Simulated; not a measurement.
# RbYAs2: forces, levels, charges and fields

Aim: for RbYAs2, a known structure type filled with other elements, at an estimated volume, find gap or metal, charges, bonding, and the stress on the cell. The atoms and the cell stay fixed.

Program: an electronic-structure code. Level of theory: DFT, r2SCAN, no spin polarisation, plane waves, PAW. These are calculated values, not measurements.

## 1. The cell

The structure is trigonal, space group R-3m (No. 166). The conventional cell has a = 4.003 Å, b = 4.003 Å, c = 22.650 Å, α = 90.00°, β = 90.00°, γ = 120.00°. Y (site symmetry -3m) is surrounded by 6 As at 2.73 Å. Around As (site symmetry 3m) lie 3 Y at 2.73 Å and 3 Rb at 3.27 Å. Around Rb (site symmetry -3m) lie 6 As at 3.27 Å.

Coordinates:

```
Y As Rb
1.0
     2.00133    3.46640    0.00000
    -2.00133    3.46640    0.00000
     0.00000   -2.31094    7.54990
Y As Rb
1 2 1
Direct
  0.50000 0.50000 0.50000
  0.23090 0.23090 0.69270
  0.76910 0.76910 0.30730
  0.00000 0.00000 0.00000
```

The run starts from a saved solution of this cell (checkpoint.read), perhaps found on another mesh.

## 2. Self-consistent run

File input.yaml:

```yaml
crystal:
  lattice:
    - [2.00133, 3.466401, 0.0]
    - [-2.00133, 3.466401, 0.0]
    - [0.0, -2.310934, 7.549897]
  atoms:
    - { symbol: "Y", position: [0.5, 0.5, 0.5] }
    - { symbol: As, position: [0.2309, 0.2309, 0.6927] }
    - { symbol: As, position: [0.7691, 0.7691, 0.3073] }
    - { symbol: Rb, position: [0.0, 0.0, 0.0] }
  symmetry: { tolerance: 0.0003 }
kpoints:
  mp_grid: { grid: [10, 10, 10], shift: [0, 0, 0] }
  band_path:
    path:
      - [0.0, 0.0, 0.0]
      - [0.0, 0.0, 0.5]
      - [0.31771832, -0.31771832, 0.5]
      - [0.31771832, -0.36456336, 0.18228168]
      - [0.5, 0.0, 0.0]
      - [0.0, 0.0, 0.0]
      - [0.34114084, -0.34114084, 0.0]
      - [0.31771832, -0.34114084, 0.34114084]
      - [0.0, -0.5, 0.5]
      - [0.0, 0.0, 0.0]
    npoints: 6
magnetization:
  spin_polarized: false
scf:
  occupations: { method: fermi_dirac }
  lower_state_search: "off"
  max_iter: 200
hamiltonian:
  pseudopotentials: { kind: paw }
  xc: r2scan
basis:
  ecutwfc: 500
  fft_grid_basis: typed
output:
  forces: true
  stress: true
  eigenvalues: true
  bader: true
  populations: true
  elf: true
  write_potential: true
  volumetric_format: npy
  dos:
    e_range: [-12, 8]
    de: 0.05
    projected: { site_lists: { As: [As], Rb: [Rb], "Y": ["Y"] } }
checkpoint:
  read: saved_state
```

Output, shortened:

```text
Warning: crystal.lattice misses the space group found at crystal.symmetry.tolerance 3.0e-4 in a digit that the deck types, which is why this is a warning: making the lattice exact moves one of its numbers by a whole unit of that number's last typed decimal, or more. The operation that it [...]
Warning: RAYON_NUM_THREADS=1 ignored (pool sized by the plan → 1); use --threads N
[...]
Pseudopotentials: kind: paw
Pseudopotential: Y, paw, valence charge 11, recommended cutoff 500 eV (meta_gga), Y.paw
Pseudopotential: As, paw, valence charge 15, recommended cutoff 500 eV (meta_gga), As.paw
Pseudopotential: Rb, paw, valence charge 9, recommended cutoff 500 eV (meta_gga), Rb.paw
Functional definition: r2SCAN
[...]
Crystal: 4 atoms, lattice volume = 104.753 Å³
Basis set: ecut = 500 eV, 2691 PW (Γ), exchange–correlation on 120×120×240 points (64 copies of the dense FFT grid, shifted against one another)
Bands: 30, of which v1, the nominal top of the filled ones, is band 25 counted from 1 (24 counted from 0)
Symmetry: 12 space group operations
Space group: R-3m (ITA 166), of the structure as read, at distance tolerance 1.4e-3 Å
k-points: 116 of 1000
[...]
SCF iter   1: F=-16869.337062 eV  HF=-16869.336621 eV  |F-HF|=4.40e-4  |Δ(HF+E_count)|=         —  Δρ=6.65e-4  dr2=4.41e-4  dr2_τ=3.20e-4  ethr=1.10e-6  ⟨swp⟩=3.0  Hψ=24194  notcnv=0
[...]
SCF iter   5: F=-16869.337400 eV  HF=-16869.337400 eV  |F-HF|=3.04e-8  |Δ(HF+E_count)|=   7.87e-8  Δρ=3.85e-6  dr2=1.40e-8  dr2_τ=1.22e-9  ethr=2.00e-10  ⟨swp⟩=12.0  Hψ=27777  notcnv=0
[...]
NSCF: frozen V_eff on 55 k-points
SCF converged after 5 iterations
Free energy (F): -16869.337400 eV
[...]
E sigma→0 (E₀):  -16869.286500 eV
Entropy (-TS):   -0.101799 eV (-25.450 meV/atom)
Fermi energy:    8.381540 eV
[...]
--- Forces (eV/Å), atoms counted from 1 ---
  atom   1  Y      0.00000000     0.00000000     0.00000000
  atom   2  As    -0.00000000    -0.00000000     0.51890005
  atom   3  As     0.00000000     0.00000000    -0.51890005
  atom   4  Rb    -0.00000000     0.00000000     0.00000000
[...]
--- Stress (GPa, compression-positive) ---
       10.727410      -0.000000       0.000000
       -0.000000      10.727410      -0.000000
        0.000000      -0.000000      10.689384
  P = ⅓ Tr σ = 10.7147 GPa (107.147 kbar)
--- Band table (eV; the first three rows and the last of 116) ---
[...]
--- Löwdin populations: 4 sites ---
  site symbol       q [e]
     0      Y     10.6353
     1     As     15.5061
     2     As     15.5061
     3     Rb      8.2388
  spilling = 0.002275 (of n_electrons = 50.000000)
--- Bader charges: 4 sites ---
  site symbol  charge [e]  shift [e]
     0      Y      1.6381     0.0000
     1     As     -1.1752     0.0000
     2     As     -1.1752     0.0000
     3     Rb      0.7123     0.0000
  estimated error of the sums over rays = 5.6e-4 e
```

It took 2.7 min on 1 thread of an Arm CPU, shared host; peak memory 0.8 GiB.

## 3. Forces on the atoms, stress on the cell

The largest forces, with each atom's nearest neighbour:

| atom | force (eV/Å) | nearest | distance (Å) | direction |
| --- | --- | --- | --- | --- |
| As2 | 0.519 | Y1 | 2.73 | (others are as near) |
| As3 | 0.519 | Y1 | 2.73 | (others are as near) |

Diagonalising the stress gives 10.69, 10.73, 10.73 GPa, so P = 10.71 GPa (positive in compression).

## 4. The band path (bands.tsv)

Levels near the Fermi level at the path's corners (eV):

```csv
point,band 24,band 25,band 26,band 27,band 28,band 29
Γ,0.75,1.34,1.34,3.14,3.49,3.49
T,-0.62,1.11,1.11,3.57,3.57,4.21
H2,-0.78,-0.75,-0.66,3.62,4.72,5.05
H0,-0.78,-0.75,-0.66,3.62,4.72,5.05
L,-0.89,-0.70,-0.05,2.81,4.09,5.44
Γ,0.75,1.34,1.34,3.14,3.49,3.49
S0,-0.79,-0.78,-0.63,3.65,4.86,4.93
S2,-0.79,-0.78,-0.63,3.65,4.86,4.93
F,-1.03,0.05,0.17,1.97,5.37,5.37
Γ,0.75,1.34,1.34,3.14,3.49,3.49
```

The same bands between the corners:

```
distance (1/Å)  band 26  band 27
          0.00     1.34     3.14
          0.14     1.28     3.41
          0.28     1.17     3.55
          0.42     1.11     3.57
          0.75     0.42     3.50
          1.08     0.14     3.37
          1.41    -0.66     3.62
          1.51    -0.63     3.64
          1.61    -0.63     3.64
          1.70    -0.66     3.62
          1.89    -0.48     3.75
          2.09    -0.48     3.27
          2.28    -0.05     2.81
          2.58     0.11     2.87
          2.89     0.76     3.20
          3.19     1.34     3.14
          3.55     0.71     3.58
          3.91     0.01     3.85
          4.26    -0.63     3.65
          4.36    -0.62     3.66
          4.45    -0.62     3.66
          4.54    -0.63     3.65
          4.71    -0.42     3.11
          4.88    -0.08     2.38
          5.04     0.17     1.97
          5.36     0.10     2.63
          5.68     0.65     3.42
          5.99     1.34     3.14
```

## 5. Density of states

States per cell by energy window, from dos.tsv and pdos.tsv (tetrahedra; eV from the Fermi level):

```csv
from,to,total,As p,Y d
-4.0,-3.0,0.13,0.09,0.03
-3.0,-2.0,2.70,1.89,0.47
-2.0,-1.0,3.33,2.38,0.74
-1.0,0.0,3.81,3.00,0.59
0.0,1.0,1.96,1.71,0.13
1.0,2.0,0.07,0.07,0.00
2.0,3.0,0.65,0.09,0.39
3.0,4.0,1.72,0.20,1.15
```

## 6. How the electrons are shared

Gathered by element (positive charge: electrons given up):

| element | atoms | Bader charge (e) | Bader volume (Å³) | Löwdin charge (e) |
| --- | --- | --- | --- | --- |
| Y | 1 | +1.64 | 14.4 | +0.36 |
| As | 2 | -1.18 | 32.5 | -0.50 |
| Rb | 1 | +0.71 | 25.2 | +0.76 |

The Löwdin projection spills 0.2 % of the electrons and depends on the orbitals chosen; where it disagrees with Bader's partition, neither is an observable.

## 7. Fields in real space

Maps in the plane spanned by a and b at height 0.693 along c (axes of the input's cell), one cell: a runs left to right (12 points from zero), b bottom to top (12 points), 60° apart. Near the nuclei they are pseudo-fields.

Valence density. Ten steps from '0' (0.04 e/Å³) to '9' (29.80 e/Å³), finer at the low end (step k begins (100^(k/10) - 1)/99 of the way up):
```
000111100000
000001000000
000000000000
000000000000
111000000000
122110000001
244321000011
368732100001
259973100001
137984210000
013564210000
001232110000
```

ELF. Values, 12 rows by 12 columns:
```
0.13 0.39 0.64 0.73 0.74 0.74 0.74 0.68 0.48 0.19 0.06 0.05
0.07 0.11 0.27 0.48 0.61 0.65 0.63 0.54 0.34 0.14 0.07 0.06
0.20 0.16 0.12 0.14 0.20 0.25 0.25 0.22 0.16 0.12 0.14 0.19
0.53 0.51 0.39 0.20 0.09 0.07 0.06 0.06 0.08 0.16 0.34 0.48
0.70 0.70 0.69 0.60 0.32 0.09 0.04 0.04 0.06 0.22 0.54 0.68
0.70 0.68 0.69 0.73 0.69 0.38 0.09 0.04 0.06 0.25 0.63 0.74
0.69 0.58 0.56 0.66 0.73 0.71 0.38 0.09 0.07 0.25 0.65 0.74
0.68 0.41 0.21 0.31 0.62 0.73 0.69 0.32 0.09 0.20 0.61 0.74
0.69 0.45 0.16 0.25 0.31 0.66 0.73 0.60 0.20 0.14 0.48 0.73
0.71 0.63 0.30 0.16 0.21 0.56 0.69 0.69 0.39 0.12 0.27 0.64
0.67 0.69 0.63 0.45 0.41 0.58 0.68 0.70 0.51 0.16 0.11 0.39
0.43 0.67 0.71 0.69 0.68 0.69 0.70 0.70 0.53 0.20 0.07 0.13
```

Atoms within 0.2 Å of the plane, in fractions of a and b: As at (0.23, 0.23).

Scans along the contacts give these minima of the density:

| contact | length (Å) | minimum at (fraction) | density (e/Å³) | ELF |
| --- | --- | --- | --- | --- |
| Y1–As2 | 2.731 | 0.47 | 0.324 | 0.27 |
| Rb4–As2 | 3.275 | 0.47 | 0.106 | 0.07 |

```
fraction  Y1–As2  Rb4–As2
     0.2    3.08     1.83
     0.3    1.34    0.657
     0.4   0.462    0.173
     0.5   0.326    0.109
     0.6   0.464    0.207
     0.7   0.928    0.494
     0.8    4.55      2.2
```

(Smooth valence density in e/Å³ at fractions of each contact.)

## 8. Summary of results

| quantity | value |
| --- | --- |
| largest force | 0.519 eV/Å on As |
| pressure | 10.7 GPa |
| character | metal |
| density of states, mean within 0.25 eV of the Fermi level | 3.4 per eV per cell |
| Bader charges | Y +1.64, As -1.18, Rb +0.71 e |

In words: The cell is metallic; within 0.25 eV of the Fermi level the density of states averages 3.4 per eV per cell, mostly As p (87 %). The pressure of 10.7 GPa says the cell is too small. By Bader's partition Y gives up most (+1.64 e) and As takes most (-1.18 e). The atoms are not at rest: the largest force, 0.52 eV/Å, acts on As.
